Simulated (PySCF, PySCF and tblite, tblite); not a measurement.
# C10H10Se2: telling isomers apart by computed NMR, part 3 of 4

PySCF and tblite. Atoms count from 0. Earlier steps stand in the parts before.

### Step 9. GFN2-xTB relaxation, isomer C, conformer 1

The job: settings as JSON, then the geometry in Å.

```
{"job": {"xc": "GFN2-xTB", "basis": "xTB", "kind": "relax"}, "charge": 0, "multiplicity": 1}
C      2.993500     0.295000     0.210000
C      4.281500     0.032600    -0.557000
C      3.051900     0.608700     1.541100
Se     1.188800     0.922900     2.244900
C      0.675600     0.490300     0.347000
C      1.791700     0.237700    -0.389200
C     -0.802200     0.419500    -0.414700
Se    -1.451000     1.032900    -2.172300
C     -3.185300     0.229800    -1.485400
C     -3.007200    -0.280000    -0.228500
C     -4.176400    -0.934400     0.491800
C     -1.791500    -0.186600     0.311500
H      4.195200     0.568400    -1.502700
H      4.412400    -1.036900    -0.730100
H      5.115400     0.473100     0.012800
H      3.905300     0.705800     2.189900
H      1.693000    -0.012900    -1.473700
H     -4.101300     0.235700    -2.069900
H     -4.041300    -0.583700     1.543100
H     -4.075600    -2.028300     0.444400
H     -5.124400    -0.593100     0.051000
H     -1.558600    -0.577200     1.333800
```

The program printed:

```text
step      E/eV     max force
  0    -891.14668    4.852
  1    -892.00979    2.364
  2    -892.37662    1.436
  3    -892.57724    1.322
  4    -892.66414    0.807
  5    -892.77899    0.715
  6    -892.86823    0.963
  7    -892.97190    0.965
  8    -893.04341    0.529
  9    -893.07305    0.335
 10    -893.08923    0.295
 11    -893.09906    0.216
 12    -893.10654    0.187
 13    -893.11340    0.197
 14    -893.11802    0.143
 15    -893.12129    0.109
 16    -893.12428    0.106
 17    -893.12705    0.124
 18    -893.12933    0.119
 19    -893.13148    0.103
 20    -893.13420    0.145
 21    -893.13782    0.142
 22    -893.14152    0.120
 23    -893.14389    0.081
 24    -893.14507    0.084
 25    -893.14590    0.070
 26    -893.14670    0.062
 27    -893.14744    0.066
 28    -893.14811    0.084
 29    -893.14884    0.088
 30    -893.14975    0.075
 31    -893.15082    0.068
 32    -893.15183    0.065
 33    -893.15260    0.066
 34    -893.15324    0.068
 35    -893.15398    0.066
 36    -893.15502    0.071
 37    -893.15646    0.107
 38    -893.15828    0.118
 39    -893.16044    0.097
 40    -893.16310    0.111
 41    -893.16661    0.119
 42    -893.17127    0.147
 43    -893.17652    0.154
 44    -893.18177    0.143
 45    -893.18761    0.184
 46    -893.19361    0.166
 47    -893.19691    0.196
 48    -893.19874    0.133
 49    -893.20119    0.085
 50    -893.20259    0.076
 51    -893.20399    0.073
 52    -893.20570    0.106
 53    -893.20792    0.116
 54    -893.21051    0.129
 55    -893.21254    0.075
 56    -893.21399    0.097
 57    -893.21545    0.073
 58    -893.21670    0.056
 59    -893.21725    0.043
 60    -893.21787    0.049
 61    -893.21871    0.061
 62    -893.21949    0.068
 63    -893.22016    0.054
 64    -893.22062    0.044
 65    -893.22097    0.041
 66    -893.22129    0.053
 67    -893.22168    0.058
 68    -893.22223    0.063
 69    -893.22295    0.063
 70    -893.22370    0.062
 71    -893.22426    0.064
 72    -893.22479    0.056
 73    -893.22547    0.069
 74    -893.22626    0.062
 75    -893.22694    0.060
 76    -893.22745    0.049
 77    -893.22798    0.057
 78    -893.22869    0.063
 79    -893.22948    0.057
 80    -893.23010    0.055
 81    -893.23053    0.048
 82    -893.23088    0.045
 83    -893.23124    0.043
 84    -893.23157    0.038
 85    -893.23157    0.038
 86    -893.23170    0.026
 87    -893.23190    0.017
 88    -893.23193    0.016
 89    -893.23199    0.014
 90    -893.23202    0.012
 91    -893.23205    0.011
 92    -893.23207    0.011
 93    -893.23209    0.010
 94    -893.23212    0.013
 95    -893.23215    0.014
 96    -893.23219    0.015
 97    -893.23222    0.017
 98    -893.23226    0.016
 99    -893.23230    0.016
100    -893.23235    0.015
101    -893.23240    0.015
102    -893.23244    0.013
103    -893.23247    0.012
104    -893.23250    0.013
105    -893.23254    0.015
106    -893.23260    0.016
107    -893.23268    0.027
108    -893.23277    0.030
109    -893.23284    0.020
110    -893.23290    0.019
111    -893.23297    0.019
112    -893.23306    0.036
113    -893.23320    0.043
114    -893.23336    0.033
115    -893.23351    0.022
116    -893.23363    0.028
117    -893.23374    0.037
118    -893.23385    0.030
119    -893.23393    0.017
120    -893.23398    0.017
121    -893.23402    0.022
122    -893.23406    0.023
123    -893.23410    0.018
124    -893.23415    0.013
125    -893.23417    0.019
126    -893.23420    0.019
127    -893.23423    0.011
128    -893.23425    0.009
129    -893.23426    0.014
130    -893.23429    0.020
131    -893.23432    0.020
132    -893.23436    0.014
133    -893.23439    0.011
134    -893.23442    0.013
135    -893.23444    0.014
136    -893.23447    0.012
137    -893.23450    0.013
138    -893.23452    0.011
139    -893.23454    0.012
140    -893.23456    0.015
141    -893.23458    0.011
142    -893.23460    0.010
143    -893.23463    0.011
144    -893.23465    0.014
145    -893.23468    0.014
146    -893.23471    0.012
147    -893.23473    0.009
148    -893.23475    0.010
149    -893.23477    0.011
150    -893.23480    0.011
151    -893.23482    0.009
152    -893.23484    0.009
153    -893.23485    0.008
154    -893.23486    0.008
155    -893.23487    0.008
156    -893.23488    0.006
157    -893.23489    0.006
158    -893.23489    0.006
159    -893.23490    0.005
160    -893.23490    0.005
161    -893.23491    0.005
162    -893.23491    0.004
```

Gain 2.088 eV; displacement 0.60 Å root mean square.

**GFN2-xTB relaxation, isomer C, conformer 2**

The job: settings as JSON, then the geometry in Å.

```
{"job": {"xc": "GFN2-xTB", "basis": "xTB", "kind": "relax"}, "charge": 0, "multiplicity": 1}
C      2.893300    -0.251900     0.247700
C      3.966700     0.090700    -0.772700
C      3.176800    -1.037700     1.330300
Se     1.467700    -1.218400     2.380700
C      0.733500    -0.166000     1.097500
C      1.625100     0.200100     0.122100
C     -0.841700     0.400300     0.936400
Se    -1.636900     1.656100     1.838000
C     -3.254200     1.271000     0.729300
C     -2.887000     0.261800    -0.109300
C     -3.875100    -0.301600    -1.124200
C     -1.635000    -0.186900     0.005300
H      4.259200     1.144100    -0.688000
H      3.592500    -0.097200    -1.788500
H      4.808300    -0.602700    -0.599300
H      4.096400    -1.496200     1.630300
H      1.303200     0.850800    -0.717400
H     -4.244500     1.747400     0.763500
H     -4.362800    -1.153400    -0.636000
H     -3.331500    -0.545900    -2.060500
H     -4.636400     0.459800    -1.330100
H     -1.228000    -1.004800    -0.636600
```

The program printed:

```text
step      E/eV     max force
  0    -891.34726    5.927
  1    -892.38476    1.964
  2    -892.62631    0.922
  3    -892.71149    0.727
  4    -892.77748    0.515
  5    -892.81171    0.614
  6    -892.85148    0.542
  7    -892.87718    0.520
  8    -892.90278    0.429
  9    -892.91940    0.275
 10    -892.93220    0.209
 11    -892.94040    0.171
 12    -892.94498    0.139
 13    -892.94752    0.111
 14    -892.94925    0.078
 15    -892.95049    0.083
 16    -892.95141    0.071
 17    -892.95217    0.053
 18    -892.95295    0.071
 19    -892.95387    0.069
 20    -892.95508    0.092
 21    -892.95674    0.103
 22    -892.95901    0.111
 23    -892.96205    0.122
 24    -892.96602    0.163
 25    -892.97080    0.168
 26    -892.97546    0.121
 27    -892.97942    0.132
 28    -892.98345    0.161
 29    -892.98747    0.140
 30    -892.99102    0.116
 31    -892.99445    0.099
 32    -892.99734    0.121
 33    -892.99942    0.098
 34    -893.00092    0.087
 35    -893.00234    0.091
 36    -893.00400    0.107
 37    -893.00595    0.114
 38    -893.00792    0.105
 39    -893.00989    0.103
 40    -893.01200    0.112
 41    -893.01452    0.161
 42    -893.01728    0.180
 43    -893.01986    0.116
 44    -893.02143    0.099
 45    -893.02244    0.079
 46    -893.02339    0.095
 47    -893.02463    0.088
 48    -893.02552    0.070
 49    -893.02619    0.062
 50    -893.02670    0.058
 51    -893.02726    0.061
 52    -893.02793    0.063
 53    -893.02876    0.068
 54    -893.02967    0.068
 55    -893.03065    0.062
 56    -893.03167    0.062
 57    -893.03271    0.068
 58    -893.03362    0.066
 59    -893.03445    0.062
 60    -893.03535    0.067
 61    -893.03674    0.076
 62    -893.03874    0.093
 63    -893.04127    0.104
 64    -893.04365    0.103
 65    -893.04609    0.129
 66    -893.04852    0.138
 67    -893.05163    0.122
 68    -893.05455    0.111
 69    -893.05740    0.112
 70    -893.06106    0.142
 71    -893.06696    0.198
 72    -893.07329    0.224
 73    -893.08197    0.385
 74    -893.08927    0.178
 75    -893.09653    0.134
 76    -893.10000    0.182
 77    -893.10380    0.173
 78    -893.10887    0.106
 79    -893.11265    0.121
 80    -893.11591    0.126
 81    -893.11805    0.123
 82    -893.11921    0.103
 83    -893.12049    0.100
 84    -893.12176    0.076
 85    -893.12351    0.082
 86    -893.12522    0.093
 87    -893.12689    0.107
 88    -893.12847    0.082
 89    -893.12961    0.086
 90    -893.13059    0.085
 91    -893.13134    0.072
 92    -893.13210    0.051
 93    -893.13251    0.054
 94    -893.13320    0.072
 95    -893.13385    0.076
 96    -893.13454    0.059
 97    -893.13515    0.044
 98    -893.13572    0.043
 99    -893.13618    0.047
100    -893.13639    0.061
101    -893.13677    0.034
102    -893.13677    0.034
103    -893.13688    0.026
104    -893.13711    0.024
105    -893.13719    0.027
106    -893.13732    0.022
107    -893.13741    0.024
108    -893.13752    0.023
109    -893.13762    0.025
110    -893.13771    0.023
111    -893.13780    0.022
112    -893.13788    0.019
113    -893.13795    0.021
114    -893.13800    0.017
115    -893.13806    0.017
116    -893.13811    0.017
117    -893.13815    0.015
118    -893.13819    0.011
119    -893.13821    0.012
120    -893.13823    0.010
121    -893.13825    0.010
122    -893.13827    0.009
123    -893.13829    0.010
124    -893.13832    0.013
125    -893.13836    0.015
126    -893.13840    0.015
127    -893.13845    0.014
128    -893.13851    0.017
129    -893.13860    0.026
130    -893.13872    0.030
131    -893.13884    0.026
132    -893.13893    0.019
133    -893.13901    0.022
134    -893.13909    0.024
135    -893.13918    0.022
136    -893.13925    0.018
137    -893.13932    0.016
138    -893.13939    0.024
139    -893.13948    0.026
140    -893.13956    0.020
141    -893.13963    0.022
142    -893.13969    0.019
143    -893.13977    0.026
144    -893.13985    0.025
145    -893.13994    0.020
146    -893.14002    0.023
147    -893.14009    0.027
148    -893.14016    0.038
149    -893.14025    0.028
150    -893.14042    0.026
151    -893.14050    0.023
152    -893.14061    0.022
153    -893.14067    0.013
154    -893.14069    0.011
155    -893.14071    0.010
156    -893.14072    0.009
157    -893.14074    0.008
158    -893.14075    0.008
159    -893.14077    0.010
160    -893.14079    0.009
161    -893.14080    0.008
162    -893.14081    0.007
163    -893.14082    0.009
164    -893.14084    0.011
165    -893.14085    0.008
166    -893.14086    0.006
167    -893.14087    0.006
168    -893.14087    0.009
169    -893.14089    0.009
170    -893.14090    0.007
171    -893.14091    0.008
172    -893.14091    0.007
173    -893.14093    0.011
174    -893.14094    0.011
175    -893.14096    0.011
176    -893.14097    0.008
177    -893.14098    0.008
178    -893.14099    0.009
179    -893.14101    0.011
180    -893.14103    0.013
181    -893.14105    0.012
182    -893.14107    0.011
183    -893.14109    0.010
184    -893.14110    0.011
185    -893.14112    0.013
186    -893.14114    0.012
187    -893.14115    0.010
188    -893.14117    0.009
189    -893.14118    0.006
190    -893.14118    0.005
191    -893.14118    0.004
192    -893.14119    0.003
```

The energy fell by 1.794 eV, and the atoms moved 0.93 Å (root mean square).

### Step 10. Shieldings, isomer C, conformer 1: PBE0/6-31G*

The job: settings as JSON, then the geometry in Å.

```
{"job": {"xc": "PBE0", "basis": "6-31G*", "kind": "nmr", "pop": false}, "charge": 0, "multiplicity": 1}
C      3.023952     0.313628     0.121434
C      4.326216     0.491697    -0.588643
C      2.902941     0.204921     1.472081
Se     1.146225    -0.012335     2.029290
C      0.675731     0.070331     0.205220
C      1.789160     0.239379    -0.570114
C     -0.679997    -0.040014    -0.234802
Se    -1.155648     0.062256    -2.056529
C     -2.908869    -0.180975    -1.498066
C     -3.025359    -0.308976    -0.148675
C     -4.323245    -0.515726     0.561595
C     -1.789914    -0.229284     0.540926
H      4.318015     1.416601    -1.164257
H      4.492135    -0.333073    -1.280880
H      5.150570     0.526199     0.118894
H      3.703679     0.233683     2.188959
H      1.722904     0.310054    -1.646391
H     -3.711079    -0.210338    -2.213366
H     -4.498464     0.294928     1.267956
H     -4.301138    -1.449801     1.121891
H     -5.148722    -0.550034    -0.144600
H     -1.719502    -0.313736     1.615997
```

The program printed:

```text
coarse grid: 91184 points
cycle   1  E = -5188.4752452279  dE =  4.707e-01  |g| = 5.091e-01  |ddm| = 5.151e+00
cycle   2  E = -5188.4428540202  dE =  3.239e-02  |g| = 6.042e-01  |ddm| = 1.257e+00
cycle   3  E = -5188.5364035806  dE = -9.355e-02  |g| = 1.169e-01  |ddm| = 8.807e-01
cycle   4  E = -5188.5401521813  dE = -3.749e-03  |g| = 4.028e-02  |ddm| = 1.891e-01
cycle   5  E = -5188.5404666508  dE = -3.145e-04  |g| = 1.955e-02  |ddm| = 5.584e-02
cycle   6  E = -5188.5405677217  dE = -1.011e-04  |g| = 6.697e-03  |ddm| = 2.826e-02
cycle   7  E = -5188.5405788179  dE = -1.110e-05  |g| = 2.002e-03  |ddm| = 8.783e-03
cycle   8  E = -5188.5405798393  dE = -1.021e-06  |g| = 2.327e-04  |ddm| = 2.153e-03
final grid: 191952 points
cycle   9  E = -5188.5405757125  dE = -2.386e-08  |g| = 3.529e-04  |ddm| = 2.271e-03
cycle  10  E = -5188.5405756180  dE =  9.452e-08  |g| = 6.760e-04  |ddm| = 1.158e-03
cycle  11  E = -5188.5405757460  dE = -1.280e-07  |g| = 8.835e-05  |ddm| = 8.026e-04
cycle  12  E = -5188.5405757480  dE = -2.001e-09  |g| = 1.965e-05  |ddm| = 1.030e-04
cycle  13  E = -5188.5405757480  dE = -8.913e-11  |g| = 5.649e-06  |ddm| = 2.300e-05
converged SCF energy = -5188.5405757480

GIAO shielding tensors (ppm)
atom      isotropic    diamagn.    paramagn.     s11        s22        s33       span
  0 C       64.160     250.744    -186.583     -5.088     49.142    148.428    153.516
  1 C      177.366     249.297     -71.931    166.481    167.768    197.849     31.368
  2 C       71.853     264.401    -192.548     -5.759     82.624    138.694    144.453
  3 Se    1428.286    3003.460   -1575.174   1159.563   1493.969   1631.325    471.762
  4 C       47.701     260.005    -212.304     -9.524     30.251    122.375    131.899
  5 C       75.001     262.933    -187.931     13.531     72.617    138.856    125.325
  6 C       47.728     259.924    -212.197     -9.572     30.290    122.465    132.036
  7 Se    1428.472    3003.403   -1574.931   1159.740   1494.704   1630.972    471.232
  8 C       71.792     264.364    -192.572     -5.826     82.618    138.582    144.408
  9 C       64.171     250.712    -186.541     -5.092     49.100    148.505    153.597
 10 C      177.376     249.318     -71.942    166.508    167.762    197.859     31.351
 11 C       74.935     262.983    -188.047     13.450     72.681    138.675    125.225
 12 H       30.098      28.489       1.610     25.417     28.945     35.933     10.516
 13 H       30.095      28.524       1.571     25.438     28.923     35.925     10.487
 14 H       30.400      26.839       3.561     25.151     30.325     35.723     10.572
 15 H       25.700      29.130      -3.430     22.020     26.056     29.024      7.004
 16 H       25.465      35.181      -9.716     19.750     25.159     31.486     11.736
 17 H       25.697      29.083      -3.387     22.018     26.056     29.017      6.999
 18 H       30.099      28.514       1.585     25.429     28.930     35.937     10.507
 19 H       30.096      28.556       1.540     25.426     28.940     35.922     10.495
 20 H       30.401      26.837       3.563     25.149     30.327     35.726     10.576
 21 H       25.459      35.252      -9.793     19.724     25.150     31.502     11.778
```

Wall time 75 s (1 thread of Arm Neoverse V1, shared host); peak memory 1.5 GiB.

This run: HOMO -5.52 eV, LUMO -1.17 eV; dipole 0.03 D.

### Step 11. Shieldings, isomer C, conformer 2: PBE0/6-31G*

The job: settings as JSON, then the geometry in Å.

```
{"job": {"xc": "PBE0", "basis": "6-31G*", "kind": "nmr", "pop": false}, "charge": 0, "multiplicity": 1}
C      2.917768    -0.226063     0.242025
C      3.997800    -0.411494    -0.774056
C      3.142842    -0.137619     1.582144
Se     1.583407     0.094309     2.559581
C      0.670463     0.047131     0.916169
C      1.551848    -0.123856    -0.119179
C     -0.754835     0.176489     0.828686
Se    -1.822899     0.547662     2.331410
C     -3.277046     0.499218     1.181000
C     -2.922373     0.238539    -0.107643
C     -3.896831     0.139706    -1.236292
C     -1.529522     0.062161    -0.295951
H      3.988463     0.411565    -1.487595
H      3.840329    -1.337007    -1.326743
H      4.973343    -0.450501    -0.296857
H      4.099120    -0.190690     2.071486
H      1.234560    -0.172237    -1.147063
H     -4.275325     0.666517     1.544452
H     -3.833728    -0.842835    -1.702567
H     -3.671137     0.887386    -1.995804
H     -4.912791     0.295267    -0.883307
H     -1.113863    -0.154261    -1.265483
```

The program printed:

```text
coarse grid: 91184 points
cycle   1  E = -5188.4713556304  dE =  4.746e-01  |g| = 5.178e-01  |ddm| = 5.120e+00
cycle   2  E = -5188.4185064901  dE =  5.285e-02  |g| = 6.651e-01  |ddm| = 1.312e+00
cycle   3  E = -5188.5302578040  dE = -1.118e-01  |g| = 1.575e-01  |ddm| = 9.969e-01
cycle   4  E = -5188.5380111445  dE = -7.753e-03  |g| = 3.563e-02  |ddm| = 2.539e-01
cycle   5  E = -5188.5382259279  dE = -2.148e-04  |g| = 1.980e-02  |ddm| = 4.953e-02
cycle   6  E = -5188.5383320280  dE = -1.061e-04  |g| = 7.249e-03  |ddm| = 2.889e-02
cycle   7  E = -5188.5383444855  dE = -1.246e-05  |g| = 2.162e-03  |ddm| = 9.351e-03
cycle   8  E = -5188.5383457426  dE = -1.257e-06  |g| = 3.320e-04  |ddm| = 2.518e-03
final grid: 191952 points
cycle   9  E = -5188.5384264329  dE =  1.548e-09  |g| = 5.525e-04  |ddm| = 2.321e-03
cycle  10  E = -5188.5384261654  dE =  2.675e-07  |g| = 1.115e-03  |ddm| = 1.790e-03
cycle  11  E = -5188.5384265116  dE = -3.462e-07  |g| = 1.315e-04  |ddm| = 1.282e-03
cycle  12  E = -5188.5384265158  dE = -4.216e-09  |g| = 2.408e-05  |ddm| = 1.472e-04
cycle  13  E = -5188.5384265159  dE = -1.164e-10  |g| = 5.945e-06  |ddm| = 2.654e-05
converged SCF energy = -5188.5384265159

GIAO shielding tensors (ppm)
atom      isotropic    diamagn.    paramagn.     s11        s22        s33       span
  0 C       63.661     250.393    -186.732     -5.328     49.549    146.764    152.092
  1 C      177.217     250.318     -73.101    166.094    167.681    197.877     31.782
  2 C       71.994     263.372    -191.378     -3.500     81.971    137.511    141.011
  3 Se    1402.101    3001.937   -1599.836   1120.012   1445.758   1640.534    520.522
  4 C       47.405     258.486    -211.081    -10.317     29.249    123.281    133.598
  5 C       78.766     263.570    -184.804     19.802     67.827    148.668    128.866
  6 C       47.390     258.494    -211.104    -10.311     29.231    123.248    133.559
  7 Se    1402.195    3001.938   -1599.743   1120.129   1445.865   1640.592    520.463
  8 C       72.017     263.374    -191.357     -3.495     82.001    137.544    141.039
  9 C       63.658     250.386    -186.728     -5.333     49.553    146.753    152.087
 10 C      177.209     250.318     -73.109    166.069    167.685    197.873     31.803
 11 C       78.777     263.566    -184.789     19.803     67.827    148.700    128.898
 12 H       30.032      29.597       0.435     25.394     28.824     35.877     10.483
 13 H       30.043      29.617       0.426     25.423     28.738     35.969     10.547
 14 H       30.370      27.392       2.978     25.140     30.335     35.635     10.495
 15 H       25.755      28.330      -2.575     22.093     25.923     29.249      7.156
 16 H       25.290      37.452     -12.162     20.119     25.799     29.951      9.833
 17 H       25.756      28.337      -2.581     22.093     25.925     29.249      7.156
 18 H       30.030      29.578       0.452     25.406     28.803     35.881     10.474
 19 H       30.043      29.636       0.407     25.408     28.757     35.965     10.558
 20 H       30.370      27.397       2.973     25.141     30.336     35.634     10.493
 21 H       25.289      37.446     -12.158     20.119     25.797     29.949      9.830
```

It took 74 s on 1 thread of Arm Neoverse V1, shared host; peak memory 1.5 GiB.

Key values: HOMO -5.51 eV, LUMO -1.17 eV; dipole 1.64 D.

[end of part 3 of 4]
